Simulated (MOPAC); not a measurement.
# PM7 run of C3H9BrSn (trimethyltin bromide)

Aim: the vertical ionisation energy of C3H9BrSn (trimethyltin bromide) at PM7, from 2 runs. 

The results are computed with MOPAC 23.2.5.

11 further runs of the same task are left out: 11 set aside as unsound or not needed.

### 1 The molecule

C3H9BrSn: 14 atoms, total charge 0, spin state singlet. As SMILES, `[CH3][Sn]([CH3])([CH3])[Br]`. The shape was relaxed beforehand at PM7.

Bond lengths: C1–Sn2 2.128 Å, Sn2–C3 2.128 Å, Sn2–C4 2.128 Å, Sn2–Br5 2.423 Å, C1–H6 1.090 Å, C1–H7 1.091 Å, C1–H8 1.091 Å, C3–H9 1.091 Å, C3–H10 1.090 Å, C3–H11 1.091 Å, C4–H12 1.090 Å, C4–H13 1.091 Å, C4–H14 1.091 Å. Some angles: C1–Sn2–C3 111.6°, C1–Sn2–C4 111.6°, C1–Sn2–Br5 107.3°, C3–Sn2–C4 111.6°, C3–Sn2–Br5 107.3°, C4–Sn2–Br5 107.3°, Sn2–C1–H6 111.1°, Sn2–C1–H7 111.8°, Sn2–C1–H8 111.7°, Sn2–C3–H9 111.7°.

### 2 Vibrational wavenumbers at PM7

The input, calc.mop:

```
THERMO FORCE PM7 THREADS=1 AUX(PRECISION=6)
C3H9BrSn frequencies

C     -1.800191 +1     0.947211 +1     0.170106 +1
Sn     0.188187 +1     0.306326 +1    -0.234414 +1
C      1.317324 +1     0.081763 +1     1.555216 +1
C      0.214630 +1    -1.471196 +1    -1.403866 +1
Br     1.252870 +1     2.045223 +1    -1.544162 +1
H     -2.343828 +1     0.197908 +1     0.746168 +1
H     -1.817165 +1     1.874980 +1     0.743105 +1
H     -2.362325 +1     1.124109 +1    -0.747543 +1
H      2.353033 +1    -0.189868 +1     1.348116 +1
H      0.895825 +1    -0.699034 +1     2.188886 +1
H      1.335631 +1     1.002187 +1     2.139901 +1
H     -0.243517 +1    -2.301432 +1    -0.865691 +1
H      1.231256 +1    -1.770651 +1    -1.661114 +1
H     -0.331931 +1    -1.347615 +1    -2.339454 +1
```

Started as:

```console
mopac calc.mop
```

calc.out:

```text
MOPAC v23.2.5
PM7 CALCULATION RESULTS
[...]
           Empirical Formula: C3 H9 Sn Br  =    14 atoms
      MOLECULAR POINT GROUP   :   C3v
[...]
 DIPOLE           X         Y         Z       TOTAL
 POINT-CHG.    -0.906     1.332     2.589     3.049
 HYBRID        -0.083     0.122     0.238     0.280
 SUM           -0.989     1.454     2.826     3.329
          GRADIENT NORM =   0.05678
[...]
          ZERO POINT ENERGY      62.272 KCAL/MOL
[...]
 FREQUENCY            62.08         C  3 -- H 10         +11.2% (523.4%)      0.0%
[...]
 FREQUENCY            66.45         C  4 -- H 12         +21.4% (671.7%)      0.0%
[...]
 FREQUENCY          2670.86         C  3 -- H 11         +22.2% ( 48.6%)     98.4%
[...]
 FREQUENCY          2672.56         C  3 -- H 10         +21.6% ( 48.0%)     99.2%
[...]
 FREQUENCY          2767.46         C  3 -- H 11         +20.3% ( 43.3%)     96.9%
[...]
 FREQUENCY          2773.67         C  4 -- H 12         +11.2% ( 32.0%)     96.6%
[...]
   TEMP. (K)   PARTITION FUNCTION   H.O.F.    ENTHALPY  HEAT CAPACITY ENTROPY
                                   KCAL/MOL   CAL/MOLE    CAL/K/MOL  CAL/K/MOL
 298.00  VIB.     0.3453D+04                  4545.6883    25.7410    31.4440
         ROT.     0.1778D+06                   888.2803     2.9808    27.0026
         INT.     0.6139D+09                  5433.9686    28.7218    58.4466
         TRA.     0.3678D+28                  1480.4672     4.9680    42.3710
         TOT.                      -25.402    6914.4358    33.6898   100.8176
 200.00  VIB.     0.2360D+03                  2333.7617    19.4363    22.5270
         ROT.     0.9774D+05                   596.1613     2.9808    25.8139
[...]
           FORCE CONSTANT IN CARTESIAN COORDINATES (Millidynes/A)
    ATOM   CHEMICAL       X               Y               Z
   NUMBER   SYMBOL  FORCE CONSTANT  FORCE CONSTANT  FORCE CONSTANT
      1       C        5.046234        5.825921        5.819063
      2      Sn        4.717384        4.581478        3.880741
      3       C        5.728513        5.143637        5.819068
      4       C        5.728493        5.612487        5.350238
      5      Br        0.268139        0.451075        1.394306
      6       H        0.986414        1.193836        2.973000
      7       H        1.024012        1.450190        2.695504
      8       H        1.023918        3.581778        0.564010
      9       H        4.061095        0.544559        0.564052
     10       H        0.795154        1.385153        2.972943
[...]
 * JOB ENDED NORMALLY *
[...]
```

It took 5.7 s on 1 thread of Intel Xeon 6975P-C (Granite Rapids), shared host.

### 3 The doublet cation: a single-point energy at PM7

The input, mol.mop:

```
DOUBLET CHARGE=1 DISP 1SCF PM7 AUX(PRECISION=6) T=10M THREADS=1


C     -1.800191 1     0.947211 1     0.170106 1
Sn     0.188187 1     0.306326 1    -0.234414 1
C      1.317324 1     0.081763 1     1.555216 1
C      0.214630 1    -1.471196 1    -1.403866 1
Br     1.252870 1     2.045223 1    -1.544162 1
H     -2.343828 1     0.197908 1     0.746168 1
H     -1.817165 1     1.874980 1     0.743105 1
H     -2.362325 1     1.124109 1    -0.747543 1
H      2.353033 1    -0.189868 1     1.348116 1
H      0.895825 1    -0.699034 1     2.188886 1
H      1.335631 1     1.002187 1     2.139901 1
H     -0.243517 1    -2.301432 1    -0.865691 1
H      1.231256 1    -1.770651 1    -1.661114 1
H     -0.331931 1    -1.347615 1    -2.339454 1
```

Started as:

```console
mopac mol.mop
```

mol.out, shortened:

```text
MOPAC v23.2.5
PM7 CALCULATION RESULTS
[...]
           Empirical Formula: C3 H9 Sn Br  =    14 atoms
      MOLECULAR POINT GROUP   :   C3v
[...]
     SCF FIELD WAS ACHIEVED
[...]
                              SUM =        192.47168 KCAL/MOL = FINAL HEAT OF FORMATION
          TOTAL ENERGY            =       -793.45762 EV
          ELECTRONIC ENERGY       =      -2849.95764 EV
          CORE-CORE REPULSION     =       2056.50003 EV
          COSMO AREA              =        160.12 SQUARE ANGSTROMS
          COSMO VOLUME            =        160.01 CUBIC ANGSTROMS
          IONIZATION POTENTIAL    =         15.138500 EV
          ALPHA SOMO LUMO (EV)    =        -15.193 -4.351
          BETA  SOMO LUMO (EV)    =        -15.138 -9.078
          NO. OF ALPHA ELECTRONS  =         16
          NO. OF BETA  ELECTRONS  =         15
          MOLECULAR WEIGHT        =        243.6981         POINT GROUP:  C3v
[...]
                             CARTESIAN COORDINATES
   1    C       -1.800191000     0.947211000     0.170106000
[...]
              NET ATOMIC CHARGES AND DIPOLE CONTRIBUTIONS
  ATOM NO.   TYPE          CHARGE      No. of ELECS.   s-Pop       p-Pop       d-Pop
    1          C          -0.749818        4.7498     1.05327     3.69655
    2         Sn           1.214461        2.7855     0.77752     2.00802
    3          C          -0.732956        4.7330     1.05459     3.67837
    4          C          -0.760713        4.7607     1.05252     3.70820
    5         Br           0.378246        6.6218     1.92069     4.69880     0.00227
    6          H           0.195672        0.8043     0.80433
    7          H           0.177543        0.8225     0.82246
    8          H           0.176586        0.8234     0.82341
    9          H           0.177529        0.8225     0.82247
   10          H           0.197903        0.8021     0.80210
   11          H           0.178088        0.8219     0.82191
   12          H           0.194200        0.8058     0.80580
[...]
 DIPOLE           X         Y         Z       TOTAL
 POINT-CHG.     0.892     1.365    -0.698     1.773
 HYBRID         0.034     0.058    -0.067     0.095
 SUM            0.926     1.423    -0.765     1.862
[...]
                    (S**2)  =    0.754014
[...]
 * JOB ENDED NORMALLY *
[...]
```

Wall time 0.44 s (1 thread of Intel Xeon 6975P-C (Granite Rapids), shared host).

### 4 Outcome

Level: PM7.

```
                                          quantity           value
                     run 2, PM7: heat of formation  -25.4 kcal/mol
            run 2, PM7: lowest harmonic wavenumber         62 cm⁻¹
           run 2, PM7: highest harmonic wavenumber       2774 cm⁻¹
                     run 2, PM7: zero-point energy    260.5 kJ/mol
                      doublet cation: total energy    -29.15903 Eh
        doublet cation: HOMO energy (over α and β)       -15.14 eV
        doublet cation: LUMO energy (over α and β)        -9.08 eV
                 doublet cation: dispersion energy    -5.55 kJ/mol
                 doublet cation: heat of formation  192.5 kcal/mol
                              doublet cation: ⟨S²⟩           0.754
vertical ionisation energy (to the doublet cation)        9.448 eV
```

The vertical ionisation energy comes to 9.45 eV (218 kcal/mol). All 36 modes (run 2, PM7) are real, so the shape is a minimum at this level.
